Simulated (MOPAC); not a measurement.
**GaHIF (SMILES [F][GaH][I]): PM7**

What is the adiabatic ionisation energy of GaHIF at PM7? 

The results are computed with MOPAC 23.2.5.

10 further runs of the same task are left out: 10 set aside as unsound or not needed.

## 1. The structure to begin with

GaHIF has 4 atoms, charge 0, and is taken as a singlet. SMILES: `[F][GaH][I]`. All atoms were displaced at random from a relaxed shape. The run starts from this shape.

Bond lengths: F1–Ga2 1.749 Å, Ga2–I3 2.448 Å, Ga2–H4 1.551 Å. Angles: F1–Ga2–I3 114.0°, F1–Ga2–H4 118.1°, I3–Ga2–H4 128.0°.

## 2. A geometry optimisation at PM7

Input file run.mop:

```
PM7 SINGLET CYCLES=300 GNORM=0.01 PRECISE BONDS DISP EF AUX(PRECISION=6) T=10M THREADS=1
FGaHI

F     -1.738016 +1    -0.040354 +1    -0.100146 +1
Ga    -0.004205 +1     0.191477 +1    -0.102125 +1
I      1.251137 +1    -1.683790 +1     0.845853 +1
H      0.553314 +1     1.519289 +1    -0.676717 +1
```

Launch:

```
$ mopac run.mop
```

run.out:

```text
MOPAC v23.2.5
PM7 CALCULATION RESULTS
[...]
 *  GNORM      - EXIT WHEN GRADIENT NORM DROPS BELOW 0.010
[...]
           Empirical Formula: H F Ga I  =     4 atoms
      MOLECULAR POINT GROUP   :   Cs
[...]
 CYCLE:     1 TIME:   0.000 TIME LEFT: 10.00M  GRAD.:    57.675 HEAT: -84.85936
[...]
 CYCLE:    17 TIME:   0.000 TIME LEFT: 10.00M  GRAD.:     0.006 HEAT: -86.77559
[...]
     SCF FIELD WAS ACHIEVED
[...]
                              SUM =        -86.77559 KCAL/MOL = FINAL HEAT OF FORMATION
          TOTAL ENERGY            =       -764.67116 EV
          ELECTRONIC ENERGY       =      -1284.55749 EV
          CORE-CORE REPULSION     =        519.88633 EV
          COSMO AREA              =        111.11 SQUARE ANGSTROMS
          COSMO VOLUME            =         97.81 CUBIC ANGSTROMS
          GRADIENT NORM           =          0.00614          =       0.00307 PER ATOM
          IONIZATION POTENTIAL    =          9.585448 EV
          HOMO LUMO ENERGIES (EV) =         -9.585 -0.513
          NO. OF FILLED LEVELS    =          9
          MOLECULAR WEIGHT        =        216.6458         POINT GROUP:  Cs
[...]
                             CARTESIAN COORDINATES
   1    F       -1.699780739    -0.125027167    -0.059541961
   2   Ga        0.018186833     0.262733794    -0.132420921
   3    I        1.228752769    -1.709840654     0.856325244
   4    H        0.452229919     1.586508249    -0.718511877
           Empirical Formula: H F Ga I  =     4 atoms
      MOLECULAR POINT GROUP   :   Cs
[...]
              NET ATOMIC CHARGES AND DIPOLE CONTRIBUTIONS
  ATOM NO.   TYPE          CHARGE      No. of ELECS.   s-Pop       p-Pop       d-Pop
    1          F          -0.480045        7.4800     1.96362     5.51643
    2         Ga           0.578538        2.4215     1.21243     1.20903
    3          I          -0.214120        7.2141     1.88823     5.32229     0.00360
    4          H           0.115627        0.8844     0.88437
 DIPOLE           X         Y         Z       TOTAL
 POINT-CHG.     2.957     3.658    -1.510     4.940
 HYBRID        -1.105    -0.157     0.004     1.116
 SUM            1.852     3.501    -1.506     4.237
[...]
 * JOB ENDED NORMALLY *
[...]
```

It took 0.06 s on 1 thread of Arm Neoverse V1, shared host.

Steps, from the record of the run:

```
step  energy from the first frame kept (eV)  largest force (eV/Å)
   0                                 0.0000                2.0221
   1                                -0.0577                0.6148
   2                                -0.0663                0.1641
   3                                -0.0685                0.1621
   4                                -0.0736                0.2105
   5                                -0.0779                0.2167
   6                                -0.0808                0.0825
   7                                -0.0811                0.0640
   8                                -0.0815                0.0606
   9                                -0.0823                0.0675
  10                                -0.0827                0.0461
  11                                -0.0830                0.0280
  12                                -0.0831                0.0129
  13                                -0.0831                0.0104
  14                                -0.0831                0.0048
  15                                -0.0831                0.0007
  16                                -0.0831                0.0002
```

After the run. Bond lengths: F1–Ga2 1.763 Å, Ga2–I3 2.517 Å, Ga2–H4 1.511 Å. Angles: F1–Ga2–I3 106.3°, F1–Ga2–H4 119.2°, I3–Ga2–H4 134.5°.

## 3. The doublet cation: a structure relaxation at PM7

Input file fgahi.mop:

```
PM7 CHARGE=1 DOUBLET GNORM=0.05 CYCLES=300 DISP THREADS=1 AUX(PRECISION=6)
FGaHI, PM7

F     -1.699781 +1    -0.125027 +1    -0.059542 +1
Ga     0.018187 +1     0.262734 +1    -0.132421 +1
I      1.228753 +1    -1.709841 +1     0.856325 +1
H      0.452230 +1     1.586508 +1    -0.718512 +1
```

Launch:

```
$ mopac fgahi.mop
```

fgahi.out:

```text
MOPAC v23.2.5
PM7 CALCULATION RESULTS
[...]
 *  GNORM      - EXIT WHEN GRADIENT NORM DROPS BELOW 0.050
[...]
           Empirical Formula: H F Ga I  =     4 atoms
      MOLECULAR POINT GROUP   :   Cs
[...]
 CYCLE:     1 TIME:   0.016 TIME LEFT:  2.00D  GRAD.:    49.640 HEAT:  130.5351
[...]
 CYCLE:    19 TIME:   0.008 TIME LEFT:  2.00D  GRAD.:     0.022 HEAT:  127.5025
[...]
     SCF FIELD WAS ACHIEVED
[...]
                              SUM =        127.50252 KCAL/MOL = FINAL HEAT OF FORMATION
          TOTAL ENERGY            =       -755.37922 EV
          ELECTRONIC ENERGY       =      -1277.31923 EV
          CORE-CORE REPULSION     =        521.94001 EV
          COSMO AREA              =        111.60 SQUARE ANGSTROMS
          COSMO VOLUME            =         98.94 CUBIC ANGSTROMS
          GRADIENT NORM           =          0.02229          =       0.01115 PER ATOM
          IONIZATION POTENTIAL    =         14.779349 EV
          ALPHA SOMO LUMO (EV)    =        -14.779 -5.262
          BETA  SOMO LUMO (EV)    =        -14.857 -8.959
          NO. OF ALPHA ELECTRONS  =          9
          NO. OF BETA  ELECTRONS  =          8
          MOLECULAR WEIGHT        =        216.6458         POINT GROUP:  Cs
[...]
                             CARTESIAN COORDINATES
   1    F       -1.609039482    -0.271176981     0.013621973
   2   Ga        0.008284532     0.370481156    -0.182910479
   3    I        1.195579613    -1.741390519     0.868969207
   4    H        0.512872002     1.678812212    -0.758071439
           Empirical Formula: H F Ga I  =     4 atoms
      MOLECULAR POINT GROUP   :   Cs
[...]
              NET ATOMIC CHARGES AND DIPOLE CONTRIBUTIONS
  ATOM NO.   TYPE          CHARGE      No. of ELECS.   s-Pop       p-Pop       d-Pop
    1          F          -0.429781        7.4298     1.96387     5.46591
    2         Ga           0.611807        2.3882     1.25596     1.13223
    3          I           0.635561        6.3644     1.92652     4.43383     0.00410
    4          H           0.182413        0.8176     0.81759
 DIPOLE           X         Y         Z       TOTAL
 POINT-CHG.     4.735     2.207    -0.728     5.274
 HYBRID        -1.102    -0.356     0.097     1.162
 SUM            3.633     1.851    -0.631     4.126
[...]
                    (S**2)  =    0.752864
[...]
 * JOB ENDED NORMALLY *
[...]
```

Run time: 0.06 s. Hardware: 1 thread of Arm Neoverse V1, shared host.

Steps, from the record of the run:

```
step  energy from the first frame kept (eV)  largest force (eV/Å)
   0                                 0.0000                1.6604
   1                                -0.0590                1.4457
   2                                -0.0900                0.8389
   3                                -0.1017                0.3694
   4                                -0.1068                0.3032
   5                                -0.1257                0.3441
   6                                -0.1302                0.1678
   7                                -0.1310                0.0747
   8                                -0.1313                0.0334
   9                                -0.1313                0.0204
  10                                -0.1314                0.0167
  11                                -0.1315                0.0095
  12                                -0.1315                0.0072
  13                                -0.1315                0.0072
  14                                -0.1315                0.0108
  15                                -0.1315                0.0101
  16                                -0.1315                0.0032
  17                                -0.1315                0.0016
  18                                -0.1315                0.0007
```

After the run. Bond lengths: F1–Ga2 1.751 Å, Ga2–I3 2.641 Å, Ga2–H4 1.516 Å. Angles: F1–Ga2–I3 94.4°, F1–Ga2–H4 131.8°, I3–Ga2–H4 133.8°.

## 4. Results

At PM7:

| quantity | value |
| --- | --- |
| run 1, PM7: total energy at the end | -28.10115 Eh |
| run 1, PM7: dipole moment | 4.24 D |
| run 1, PM7: HOMO energy | -9.59 eV |
| run 1, PM7: LUMO energy | -0.51 eV |
| run 1, PM7: HOMO–LUMO gap | 9.07 eV |
| run 1, PM7: dispersion energy | -0.32 kJ/mol |
| run 1, PM7: heat of formation | -86.8 kcal/mol |
| doublet cation: total energy at the end | -27.75967 Eh |
| doublet cation: HOMO energy (over α and β) | -14.78 eV |
| doublet cation: LUMO energy (over α and β) | -8.96 eV |
| doublet cation: dispersion energy | -0.31 kJ/mol |
| doublet cation: heat of formation | 127.5 kcal/mol |
| doublet cation: ⟨S²⟩ | 0.753 |
| adiabatic ionisation energy (to the doublet cation, no zero-point term) | 9.292 eV |

What this shows: The adiabatic ionisation energy (to the doublet cation, no zero-point term) is 9.29 eV (897 kJ/mol). The optimisation (run 1, PM7) took 16 steps and changed the energy by -0.083 eV. The optimisation (doublet cation) took 18 steps and changed the energy by -0.132 eV.
